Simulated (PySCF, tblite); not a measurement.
# C₆H₇BF₂: geometry, infrared bands and NMR shifts

What infrared bands and NMR shifts should C₆H₇BF₂ (`C=C1CC/C1=C\B(F)F`) show?

Computed with tblite 0.8.0 and PySCF 2.14.0, with density-fitted response routines of our own, on a single molecule in the gas phase. Atoms are numbered from 0 throughout.

## (1) The molecule as given

16 atoms, charge 0, multiplicity 1; geometry from: force field or distance geometry start.

Bonds of the start (Å): C0–C1 1.31, C1–C2 1.50, C2–C3 1.45, C3–C4 1.48, C4–C5 1.33, C5–B6 1.57, B6–F7 1.44, B6–F8 1.44, C4–C1 1.52, C0–H9 1.10, C0–H10 1.08, C2–H11 1.11, C2–H12 1.12, C3–H13 1.12, C3–H14 1.10, C5–H15 1.08.

## (2) Geometry optimisation with GFN2-xTB

Job settings and geometry (Å):

```
{"job": {"kind": "relax", "xc": "GFN2-xTB", "basis": "xTB"}, "charge": 0, "multiplicity": 1}
C     -1.656400     1.697400     0.696600
C     -1.061200     0.542300     0.496700
C     -1.341900    -0.886500     0.839700
C     -0.111700    -1.312100     0.207500
C      0.243100     0.081700    -0.137100
C      1.243200     0.699600    -0.765400
B      2.479700    -0.074600    -1.340800
F      2.578200    -1.510400    -1.211300
F      3.542300     0.646500    -1.996900
H     -2.621300     1.735500     1.213800
H     -1.214000     2.613600     0.340100
H     -1.376700    -1.057900     1.936500
H     -2.261800    -1.248400     0.315200
H      0.613700    -1.754500     0.940800
H     -0.277600    -1.940100    -0.684300
H      1.215000     1.777000    -0.862600
```

On the command line:

```sh
OMP_NUM_THREADS=1 python probes_run.py task.json out
```

This one command runs all jobs of the session in turn.

Log:

```text
step      E/eV     max force
  0    -737.97785    3.704
  1    -738.50004    2.249
  2    -738.67442    1.262
  3    -738.74303    1.265
  4    -738.78652    0.498
  5    -738.80032    0.304
  6    -738.81294    0.240
  7    -738.81769    0.244
  8    -738.82124    0.153
  9    -738.82253    0.095
 10    -738.82325    0.064
 11    -738.82376    0.056
 12    -738.82418    0.057
 13    -738.82458    0.053
 14    -738.82498    0.058
 15    -738.82538    0.051
 16    -738.82584    0.061
 17    -738.82641    0.072
 18    -738.82704    0.062
 19    -738.82755    0.060
 20    -738.82790    0.046
 21    -738.82816    0.047
 22    -738.82839    0.037
 23    -738.82855    0.029
 24    -738.82866    0.025
 25    -738.82874    0.022
 26    -738.82881    0.021
 27    -738.82887    0.021
 28    -738.82891    0.022
 29    -738.82895    0.021
 30    -738.82900    0.022
 31    -738.82907    0.021
 32    -738.82916    0.020
 33    -738.82924    0.020
 34    -738.82932    0.025
 35    -738.82939    0.026
 36    -738.82944    0.022
 37    -738.82947    0.015
 38    -738.82950    0.015
 39    -738.82952    0.020
 40    -738.82956    0.023
 41    -738.82961    0.018
 42    -738.82964    0.012
 43    -738.82965    0.009
```

Along the way: (not every step is listed)

```tsv
step	energy from step 0 (eV)	largest force (eV/Å)
0	0.0000	3.7039
1	-0.5222	2.2490
2	-0.6966	1.2619
3	-0.7652	1.2649
4	-0.8087	0.4982
5	-0.8225	0.3038
6	-0.8351	0.2404
7	-0.8398	0.2445
8	-0.8434	0.1534
11	-0.8459	0.0562
14	-0.8471	0.0577
17	-0.8486	0.0718
20	-0.8501	0.0460
23	-0.8507	0.0289
26	-0.8510	0.0211
29	-0.8511	0.0210
32	-0.8513	0.0201
35	-0.8515	0.0256
38	-0.8517	0.0151
39	-0.8517	0.0197
40	-0.8517	0.0227
41	-0.8518	0.0179
42	-0.8518	0.0124
43	-0.8518	0.0086
```

Distances of close pairs at the start and the end, largest changes first:

```tsv
bond	before (Å)	after (Å)	change (Å)
B6–F7	1.445	1.326	-0.119
B6–F8	1.442	1.324	-0.118
C2–C3	1.447	1.544	+0.097
C1–C4	1.522	1.460	-0.061
C3–H13	1.122	1.088	-0.034
C5–B6	1.568	1.536	-0.033
C2–H12	1.119	1.089	-0.031
C3–C4	1.479	1.505	+0.026
```

The final coordinates are the input of the step that follows.

## (3) Infrared spectrum with GFN2-xTB

Job settings and geometry (Å):

```
{"job": {"kind": "ir", "xc": "GFN2-xTB", "basis": "xTB"}, "charge": 0, "multiplicity": 1}
C     -1.602397     1.705967     0.663423
C     -1.028624     0.523615     0.494430
C     -1.400995    -0.891927     0.866383
C     -0.085689    -1.359654     0.206288
C      0.214596     0.076707    -0.127244
C      1.230171     0.694070    -0.750292
B      2.453905    -0.032888    -1.326722
F      2.626160    -1.345729    -1.263629
F      3.442646     0.601396    -1.937623
H     -2.549789     1.806761     1.165856
H     -1.142470     2.610833     0.304037
H     -1.466395    -1.072502     1.937762
H     -2.309259    -1.258059     0.391146
H      0.636598    -1.819163     0.877995
H     -0.202783    -2.001341    -0.664636
H      1.176726     1.770857    -0.848586
```

Log:

```text
mode    cm-1     km/mol
  1      53.1      0.02
  2      87.2      0.55
  3      92.2      0.84
  4     104.8      0.28
  5     210.2      0.43
  6     298.2      7.23
  7     302.3      2.26
  8     397.6     10.95
  9     466.8      1.35
 10     519.5     10.44
 11     536.1     65.86
 12     666.2      0.35
 13     670.6     19.68
 14     779.3      8.28
 15     800.3      0.45
 16     853.0     16.79
 17     880.1      6.87
 18     894.0     36.43
 19     923.2      3.22
 20    1000.9      0.19
 21    1032.5      0.24
 22    1047.6      1.12
 23    1053.8      0.44
 24    1150.4      0.03
 25    1186.1     69.27
 26    1218.7     51.44
 27    1225.7     45.98
 28    1249.7    233.64
 29    1258.0    294.44
 30    1321.0    455.08
 31    1395.4      1.52
 32    1435.3      6.91
 33    1456.2      7.47
 34    1675.7    198.64
 35    1722.1      7.34
 36    2996.0      2.54
 37    3012.2     38.93
 38    3014.9     30.69
 39    3021.0     17.45
 40    3060.9     25.70
 41    3101.4     11.42
 42    3128.7     25.56
```

The strongest bands and the atoms that carry them (share of the mass-weighted mode):

```tsv
cm⁻¹	km/mol	atoms
536	65.9	B6 66 %
1186	69.3	C1 26 %, H15 20 %, B6 14 %
1219	51.4	C2 22 %, H12 17 %, H11 17 %, C3 14 %
1226	46.0	C2 18 %, C3 16 %, H13 13 %, H14 13 %
1250	233.6	C1 23 %, B6 21 %, C4 21 %
1258	294.4	B6 61 %, F7 16 %, H15 13 %
1321	455.1	B6 33 %, H15 23 %, C5 19 %, C4 13 %
1676	198.6	C4 60 %, C5 36 %
```

## (4) Shielding tensors: PBE0/pcSseg-1

Same as in step 3 but for these lines:

```diff
@@ -1,2 +1,2 @@
-{"job": {"kind": "ir", "xc": "GFN2-xTB", "basis": "xTB"}, "charge": 0, "multiplicity": 1}
+{"job": {"kind": "nmr", "xc": "PBE0", "basis": "pcSseg-1"}, "charge": 0, "multiplicity": 1}
 C     -1.602397     1.705967     0.663423
```

Method: GIAO PBE0/pcSseg-1 NMR shielding, non-relativistic, gas phase.

Log:

```text
coarse grid: 14120 points
cycle   1  E = -456.7632482790  dE =  1.310e+00  |g| = 6.656e-01  |ddm| = 3.959e+00
cycle   2  E = -456.7314873693  dE =  3.176e-02  |g| = 8.594e-01  |ddm| = 9.833e-01
cycle   3  E = -456.8439258003  dE = -1.124e-01  |g| = 7.180e-02  |ddm| = 5.102e-01
cycle   4  E = -456.8449194137  dE = -9.936e-04  |g| = 2.756e-02  |ddm| = 8.478e-02
cycle   5  E = -456.8450800276  dE = -1.606e-04  |g| = 9.402e-03  |ddm| = 3.047e-02
cycle   6  E = -456.8451016468  dE = -2.162e-05  |g| = 2.893e-03  |ddm| = 1.035e-02
cycle   7  E = -456.8451040552  dE = -2.408e-06  |g| = 3.432e-04  |ddm| = 3.125e-03
final grid: 139272 points
cycle   8  E = -456.9073541543  dE = -6.336e-05  |g| = 7.408e-03  |ddm| = 3.889e-02
cycle   9  E = -456.9073494637  dE =  4.691e-06  |g| = 8.503e-03  |ddm| = 1.470e-02
cycle  10  E = -456.9073674945  dE = -1.803e-05  |g| = 2.008e-03  |ddm| = 9.245e-03
cycle  11  E = -456.9073684899  dE = -9.954e-07  |g| = 2.210e-04  |ddm| = 1.786e-03
cycle  12  E = -456.9073685007  dE = -1.074e-08  |g| = 7.243e-05  |ddm| = 2.103e-04
cycle  13  E = -456.9073685016  dE = -9.528e-10  |g| = 3.174e-05  |ddm| = 8.486e-05
cycle  14  E = -456.9073685019  dE = -2.133e-10  |g| = 6.631e-06  |ddm| = 2.882e-05
converged SCF energy = -456.9073685019

GIAO shielding tensors (ppm)
atom      isotropic    diamagn.    paramagn.     s11        s22        s33       span
  0 C       68.346     255.852    -187.506    -36.300     70.519    170.819    207.119
  1 C       30.770     260.960    -230.190    -77.671     34.813    135.169    212.840
  2 C      158.103     252.652     -94.550    150.502    150.811    172.994     22.492
  3 C      155.012     250.217     -95.205    145.772    150.774    168.491     22.719
  4 C        4.816     258.609    -253.793   -115.084     -5.180    134.713    249.797
  5 C       77.575     257.242    -179.667    -17.668     75.626    174.768    192.436
  6 B       76.245     194.345    -118.100     60.455     80.423     87.856     27.401
  7 F      257.954     471.053    -213.099    108.789    292.924    372.150    263.362
  8 F      251.196     465.485    -214.290     99.897    298.688    355.002    255.105
  9 H       26.264      29.260      -2.996     23.603     25.282     29.906      6.303
 10 H       25.669      32.070      -6.402     23.175     24.593     29.238      6.063
 11 H       28.954      29.787      -0.833     25.605     27.489     33.767      8.163
 12 H       28.954      29.779      -0.825     25.599     27.489     33.774      8.174
 13 H       28.726      30.234      -1.508     24.696     28.633     32.849      8.153
 14 H       28.728      30.230      -1.502     24.705     28.630     32.849      8.144
 15 H       25.860      32.948      -7.088     23.941     24.435     29.203      5.262
```

Wall time 65 s (1 thread of Arm Neoverse N1, shared host); peak memory 0.84 GiB.

Shifts follow as δ = σ(reference) − σ, with reference shieldings (ppm) from runs at the same level and on the same kind of geometry: 1H TMS 31.72, 13C TMS 186.9, 19F CFCl3 170.9, 11B BF3·OEt2 100.1. The references are single molecules in the gas phase, so shifts against H2O, NH3, PH3, H3PO4 or CFCl3 are not on the usual liquid scales and can be off by tens of ppm. Atoms listed in one row are averaged.

```tsv
atoms	environment	σ (ppm)	δ (ppm)	δ scaled to CDCl3
C4	fully substituted alkene carbon	4.8	182.1	175.8
C1	fully substituted alkene carbon	30.8	156.2	150.5
C0	terminal =CH2 carbon	68.3	118.6	113.8
C5	alkene CH	77.6	109.3	104.8
C3	allylic sp3 CH2	155.0	31.9	29.2
C2	allylic sp3 CH2	158.1	28.8	26.2
H10	hydrogen on a terminal =CH2 carbon	25.67	6.05	5.81
H15	hydrogen on an alkene CH	25.86	5.86	5.63
H9	hydrogen on a terminal =CH2 carbon	26.26	5.45	5.25
H13, H14	hydrogen on an allylic sp3 CH2	28.73	2.99	2.92
H11, H12	hydrogen on an allylic sp3 CH2	28.95	2.76	2.71
B6	boron bonded to C, 2 F	76.2	23.8	–
F7, F8	fluorine bonded to B	254.6	-83.6	–
```

The scaled column applies a straight-line fit of computed shieldings to shifts measured in CDCl3, and one for carbons that bear F (root-mean-square error 0.16 ppm for H, 1.9 ppm for C).

The run also stored atomic charges by several schemes (e):

```tsv
atoms	Mulliken	IAO	Hirshfeld	ESP fit
C0	-0.02	-0.30	-0.09	-0.57
C1	-0.34	0.01	0.00	0.17
C2	-0.11	-0.28	-0.07	-0.22
C3	-0.13	-0.28	-0.07	-0.24
C4	-0.20	0.08	0.03	0.29
C5	-0.28	-0.37	-0.15	-0.79
B6	0.75	0.70	0.29	0.92
F7, F8	-0.30	-0.32	-0.15	-0.35
```

Mayer bond orders: C0–C1 1.99, C1–C2 1.05, C2–C3 1.08, C3–C4 1.07, C4–C5 1.78, C5–B6 1.02, B6–F7 1.09, B6–F8 1.10, C4–C1 1.00.

Ring of atoms C1, C2, C3, C4: NICS(0) 6.1, NICS(1) -1.2, NICS(1)zz 1.8 ppm (means of both faces).

The fields below are evaluated on a grid from the run's orbitals.

Frontier orbitals at PBE0/pcSseg-1, with the share of their density that lies nearest to each atom:

```tsv
orbital	energy (eV)	lies on
HOMO	-7.16	C0, C5 about 26 % each; C1 14 %; C4 10 %
LUMO	-2.10	C0, C4 about 19 % each; C5 15 %; B6 13 %
```

ELF in a plane through or near 12 of the atoms.

Values, 10 rows by 14 columns:
```
0.00 0.00 0.00 0.00 0.00 0.00 0.00 0.00 0.00 0.00 0.00 0.00 0.00 0.00
0.00 0.00 0.00 0.00 0.00 0.00 0.00 0.00 0.00 0.00 0.00 0.00 0.00 0.00
0.00 0.00 0.00 0.00 0.00 0.01 0.08 0.08 0.02 0.02 0.00 0.00 0.00 0.00
0.00 0.00 0.03 0.51 0.63 0.01 0.62 0.45 0.54 0.49 0.06 0.00 0.00 0.00
0.00 0.00 0.08 0.85 0.72 0.03 0.74 0.60 0.22 0.47 0.07 0.00 0.00 0.00
0.00 0.04 0.58 0.56 0.91 0.74 0.62 0.72 0.70 0.36 0.06 0.01 0.00 0.00
0.00 0.05 0.76 0.78 0.18 0.64 0.54 0.11 0.71 0.30 1.00 0.75 0.00 0.00
0.00 0.00 0.06 0.21 0.00 0.98 0.95 0.04 1.00 0.84 0.62 0.08 0.00 0.00
0.00 0.00 0.00 0.00 0.00 0.02 0.01 0.01 0.95 0.48 0.00 0.00 0.00 0.00
0.00 0.00 0.00 0.00 0.00 0.00 0.00 0.00 0.00 0.00 0.00 0.00 0.00 0.00
```
The map spans 12.9 Å across and 10.2 Å up, centred on the molecule. Atoms in the plane (x, y in Å): C0 (1.9, -1.5), C1 (1.2, -0.4), C2 (1.5, 1.1), C3 (0.0, 1.4), C4 (-0.2, -0.1), C5 (-1.4, -0.9), B6 (-2.8, -0.3), F7 (-3.0, 1.0), F8 (-3.9, -1.0), H9 (3.0, -1.5), H10 (1.4, -2.5), H15 (-1.2, -1.9).

log10 of the density (e/Å³) in the same plane.

Values, 10 rows by 14 columns:
```
-4.0 -4.0 -4.0 -4.0 -4.0 -4.0 -4.0 -4.0 -4.0 -4.0 -4.0 -4.0 -4.0 -4.0
-4.0 -4.0 -4.0 -4.0 -4.0 -4.0 -3.4 -3.4 -3.9 -4.0 -4.0 -4.0 -4.0 -4.0
-4.0 -4.0 -4.0 -3.1 -2.9 -2.5 -1.6 -1.5 -2.0 -2.1 -2.8 -4.0 -4.0 -4.0
-4.0 -4.0 -2.4 -0.7 -0.5 -1.6 -0.3  0.1 -0.3 -0.5 -1.7 -3.3 -4.0 -4.0
-4.0 -3.7 -1.7  0.5  0.8 -1.2 -0.1  0.2  0.4  0.0 -1.6 -3.2 -4.0 -4.0
-4.0 -2.3 -0.7  0.0  2.1  0.1  0.4  0.3  1.3 -0.4 -1.6 -2.7 -4.0 -4.0
-4.0 -2.1 -0.1  0.8 -0.6  0.1 -0.2 -0.9  0.1  0.7  0.0 -1.8 -3.6 -4.0
-4.0 -3.7 -2.0 -1.6 -2.1 -0.9 -1.1 -1.7  0.1 -0.3 -1.2 -2.5 -3.9 -4.0
-4.0 -4.0 -4.0 -4.0 -3.6 -2.7 -2.8 -2.6 -1.5 -1.8 -2.8 -3.8 -4.0 -4.0
-4.0 -4.0 -4.0 -4.0 -4.0 -4.0 -4.0 -4.0 -3.5 -3.6 -4.0 -4.0 -4.0 -4.0
```
The map spans 12.9 Å across and 10.2 Å up, centred on the molecule. Atoms in the plane (x, y in Å): C0 (1.9, -1.5), C1 (1.2, -0.4), C2 (1.5, 1.1), C3 (0.0, 1.4), C4 (-0.2, -0.1), C5 (-1.4, -0.9), B6 (-2.8, -0.3), F7 (-3.0, 1.0), F8 (-3.9, -1.0), H9 (3.0, -1.5), H10 (1.4, -2.5), H15 (-1.2, -1.9).

On the surface of density 0.002 e/bohr³ the electrostatic potential runs from -0.96 V near F8 to 1.17 V near B6.

## (5) What came out

| quantity | value |
| --- | --- |
| strongest single infrared mode (GFN2-xTB) | 1321 cm⁻¹, 455 km/mol |
| zero-point energy (GFN2-xTB) | 73.3 kcal/mol |
| 13C shifts against TMS (PBE0/pcSseg-1) | 182.1, 156.2, 118.6, 109.3, 31.9, 28.8 ppm |
| 1H shifts against TMS (PBE0/pcSseg-1, means over atoms taken as alike) | 6.05, 5.86, 5.45, 2.99, 2.76 ppm |
| 11B shifts against BF3·OEt2 (PBE0/pcSseg-1) | 23.8 ppm |
| 19F shifts against CFCl3 (PBE0/pcSseg-1, means over atoms taken as alike) | -83.6 ppm |
| surface potential, least and greatest | -0.96 V and 1.17 V |

In words: Over 43 steps the energy fell by 0.852 eV; of the close pairs, B6–F7 changed most, 1.445 to 1.326 Å. No mode is imaginary among the 42: a minimum at this level. The strongest single mode, at 1321 cm⁻¹, is spread over several atoms, B6, H15, C5, C4 among them. GFN2-xTB is a fitted tight-binding method: band positions and strengths are rough. Its intensities can rank the bands wrongly. At PBE0/pcSseg-1, counted by nearest atom on the grid, the HOMO lies on C0, C5 about 26 % each; C1 14 %, the LUMO on C0, C4 about 19 % each; C5 15 %.
